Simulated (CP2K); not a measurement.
# C2H8FNSi (SMILES CN[SiH](C)F): IPEA1-xTB

Aim: the energy change on altering one bond length of C2H8FNSi at IPEA1-xTB, from 2 runs. 

The results are computed with CP2K 2026.2.

3 further runs of the same task are left out: 1 that didn't finish, 2 set aside as unsound or not needed.

## Step 1: The molecule

C2H8FNSi: 13 atoms, total charge 0, spin state singlet. As SMILES, `CN[SiH](C)F`. Geometry: relaxed at PBE0-D4/def2-TZVP. This is one conformer, not always the lowest.

Bond lengths: C1–N2 1.448 Å, N2–Si3 1.699 Å, Si3–C4 1.854 Å, Si3–F5 1.611 Å, C1–H6 1.092 Å, C1–H7 1.094 Å, C1–H8 1.096 Å, N2–H9 1.008 Å, Si3–H10 1.483 Å, C4–H11 1.093 Å, C4–H12 1.093 Å, C4–H13 1.092 Å. Some angles: C1–N2–Si3 126.6°, N2–Si3–C4 111.6°, N2–Si3–F5 113.3°, C4–Si3–F5 105.8°, C1–N2–H9 113.5°, Si3–N2–H9 117.3°, N2–C1–H6 109.8°, N2–C1–H7 111.2°, N2–C1–H8 113.1°, N2–Si3–H10 106.4°.

## Step 2: The energy at IPEA1-xTB

qs.inp

```
&FORCE_EVAL
 METHOD QUICKSTEP
 &DFT
  ! Quickstep
  &QS
   METHOD XTB
   EPS_DEFAULT 1.0E-10
   &XTB
    GFN_TYPE TBLITE
    &TBLITE
     METHOD IPEA1
    &END
    CHECK_ATOMIC_CHARGES F
   &END
  &END
  &POISSON
   PERIODIC NONE
   POISSON_SOLVER ANALYTIC
  &END
  ! self-consistent field
  &SCF
   SCF_GUESS ATOMIC
   EPS_SCF 1.0E-06
   MAX_SCF 150
   ADDED_MOS 4
   &DIAGONALIZATION
    ALGORITHM STANDARD
   &END
   &MIXING
    METHOD DIRECT_P_MIXING
    ALPHA 0.4
   &END
   &SMEAR ON
    METHOD FERMI_DIRAC
    ELECTRONIC_TEMPERATURE [K] 300
   &END
  &END
  ! extra output
  &PRINT
   &MOMENTS
    PERIODIC F
    REFERENCE COM
    MAX_MOMENT 1
   &END
   &MO ON
    ENERGIES T
    OCCUPATION_NUMBERS T
    NDIGITS 6
    &EACH
     QS_SCF 0
    &END
    ADD_LAST NUMERIC
   &END
   &HIRSHFELD OFF
   &END
  &END
 &END
 &SUBSYS
  ! vacuum box
  &CELL
   ABC 16.8 15.1 16
   PERIODIC NONE
  &END
  &COORD
   UNIT bohr
   C     -3.3786413     0.2687191    -0.6927736
   N     -1.0333022    -0.3341036    -1.9653152
   Si     1.9354575     0.2585145    -0.8940294
   C      2.2848679    -0.6098146     2.4825332
   F      2.7196938     3.1949600    -1.0790336
   H     -3.0524746     0.4161177     1.3392489
   H     -4.7847865    -1.2205741    -0.9741538
   H     -4.2035068     2.0630140    -1.3182729
   H     -1.2424949    -0.6496878    -3.8314197
   H      3.6813755    -1.1003875    -2.6138692
   H      1.0370817     0.5123048     3.6864777
   H      4.2214592    -0.2590815     3.1065208
   H      1.8541993    -2.6055544     2.7820548
  &END
  &TOPOLOGY
   &CENTER_COORDINATES
   &END
  &END
 &END
&END

&GLOBAL
 PROJECT_NAME qs
 RUN_TYPE ENERGY
 PRINT_LEVEL MEDIUM
&END
```

On the command line:

```
$ OMP_NUM_THREADS=1 cp2k.psmp qs.inp > qs.out
```

The log of the run:

```text
CP2K| version string:                                       CP2K version 2026.2
[...]
 GLOBAL| Method name                                                        CP2K
[...]
 GLOBAL| Run type                                                         ENERGY
[...]
                             - Atoms:                                         13
[...]
                             - Spherical basis functions:                     45
[...]
 Number of electrons:                                                         32
[...]
  *** SCF run converged in    17 steps ***
[...]
  Fermi energy:                                                -0.24090425989682
[...]
 TB_DIPOLE| Moment [Debye]         -1.33359066      -1.20932564       0.03916049
 TB_DIPOLE| Derivative [a.u.]       0.00000000       0.00000000       0.00000000
[...]
 ENERGY| Total FORCE_EVAL ( QS ) energy [hartree]            -20.604223235757299
[...]
```

Run time: 1 s. Hardware: 1 thread of Intel Xeon 6975P-C (Granite Rapids), shared host; peak memory 0.19 GiB.

## Step 3: The distorted shape

qs.inp

```
&GLOBAL
   PROJECT_NAME qs
   RUN_TYPE ENERGY
   PRINT_LEVEL MEDIUM
&END GLOBAL

&FORCE_EVAL
   METHOD QS
   &DFT
      &QS
         METHOD XTB
         EPS_DEFAULT 1.0E-10
         &XTB
            GFN_TYPE TBLITE
            &TBLITE
               METHOD IPEA1
            &END TBLITE
            CHECK_ATOMIC_CHARGES F
         &END XTB
      &END QS
      ! isolated system
      &POISSON
         PERIODIC NONE
         POISSON_SOLVER ANALYTIC
      &END POISSON
      &SCF
         SCF_GUESS ATOMIC
         EPS_SCF 1.0E-06
         MAX_SCF 150
         ADDED_MOS 4
         &DIAGONALIZATION
            ALGORITHM STANDARD
         &END DIAGONALIZATION
         &MIXING
            METHOD DIRECT_P_MIXING
            ALPHA 0.4
         &END MIXING
         &SMEAR ON
            METHOD FERMI_DIRAC
            ELECTRONIC_TEMPERATURE [K] 300
         &END SMEAR
      &END SCF
      &PRINT
         &MOMENTS
            PERIODIC F
            REFERENCE COM
            MAX_MOMENT 1
         &END MOMENTS
         &MO ON
            ENERGIES T
            OCCUPATION_NUMBERS T
            NDIGITS 6
            &EACH
               QS_SCF 0
            &END EACH
            ADD_LAST NUMERIC
         &END MO
         &HIRSHFELD OFF
         &END HIRSHFELD
      &END PRINT
   &END DFT
   &SUBSYS
      ! vacuum box
      &CELL
         ABC 16.8 16.1 16
         PERIODIC NONE
      &END CELL
      &COORD
         UNIT bohr
         C     -2.9479917     2.2643700    -0.9922820
         N     -0.6026526     1.6615474    -2.2648235
         Si     2.3661072     2.2541655    -1.1935378
         C      2.7155175     1.3858363     2.1830248
         F      3.1503435     5.1906109    -1.3785420
         H     -2.6218249     2.4117686     1.0397405
         H     -4.3541369     0.7750768    -1.2736622
         H     -3.7728571     4.0586650    -1.6177813
         H     -0.8118452     1.3459631    -4.1309281
         H      4.1120251     0.8952634    -2.9133775
         H      1.4677314     2.5079557     3.3869694
         H      4.6521089     1.7365695     2.8070124
         H      1.8541993    -2.6055544     2.7820548
      &END COORD
      &TOPOLOGY
         &CENTER_COORDINATES
         &END CENTER_COORDINATES
      &END TOPOLOGY
   &END SUBSYS
&END FORCE_EVAL
```

On the command line:

```
$ OMP_NUM_THREADS=1 cp2k.psmp -i qs.inp -o qs.out
```

The log of the run:

```text
CP2K| version string:                                       CP2K version 2026.2
[...]
 GLOBAL| Method name                                                        CP2K
[...]
 GLOBAL| Run type                                                         ENERGY
[...]
                             - Atoms:                                         13
[...]
                             - Spherical basis functions:                     45
[...]
 Number of electrons:                                                         32
[...]
  *** SCF run converged in    17 steps ***
[...]
  Fermi energy:                                                -0.34732108370143
[...]
 TB_DIPOLE| Moment [Debye]         -1.09939613      -0.75200112      -0.07038514
 TB_DIPOLE| Derivative [a.u.]       0.00000000       0.00000000       0.00000000
[...]
 ENERGY| Total FORCE_EVAL ( QS ) energy [hartree]            -20.409355165044857
[...]
```

Wall time 0.91 s (1 thread of Intel Xeon 6975P-C (Granite Rapids), shared host); peak memory 0.19 GiB.

## Step 4: What came out

At IPEA1-xTB:

```
                                                          quantity         value
                                         first shape: total energy  -20.60422 Eh
            first shape: dipole moment (from atomic charges alone)        1.80 D
                                          first shape: HOMO energy     -11.33 eV
                                          first shape: LUMO energy      -5.68 eV
                                        first shape: HOMO–LUMO gap       5.65 eV
                                     distorted shape: total energy  -20.40936 Eh
        distorted shape: dipole moment (from atomic charges alone)        1.33 D
                                      distorted shape: HOMO energy     -11.28 eV
                                      distorted shape: LUMO energy      -8.57 eV
                                    distorted shape: HOMO–LUMO gap       2.70 eV
energy change with the C4–H13 bond stretched from 1.092 to 2.184 Å      5.303 eV
```

One bond (distorted shape) is far stretched, which a spin-restricted single reference describes badly. With the C4–H13 bond stretched from 1.092 to 2.184 Å the energy rises by 5.30 eV (512 kJ/mol). The first shape isn't relaxed at this level, so the change isn't measured from a minimum. A restricted reference can't describe the breaking bond well at this length. The dipole (first shape) comes from point charges on the atoms alone, without atomic dipoles, so it is partial. The dipole (distorted shape) comes from point charges on the atoms alone, without atomic dipoles, so it is partial.
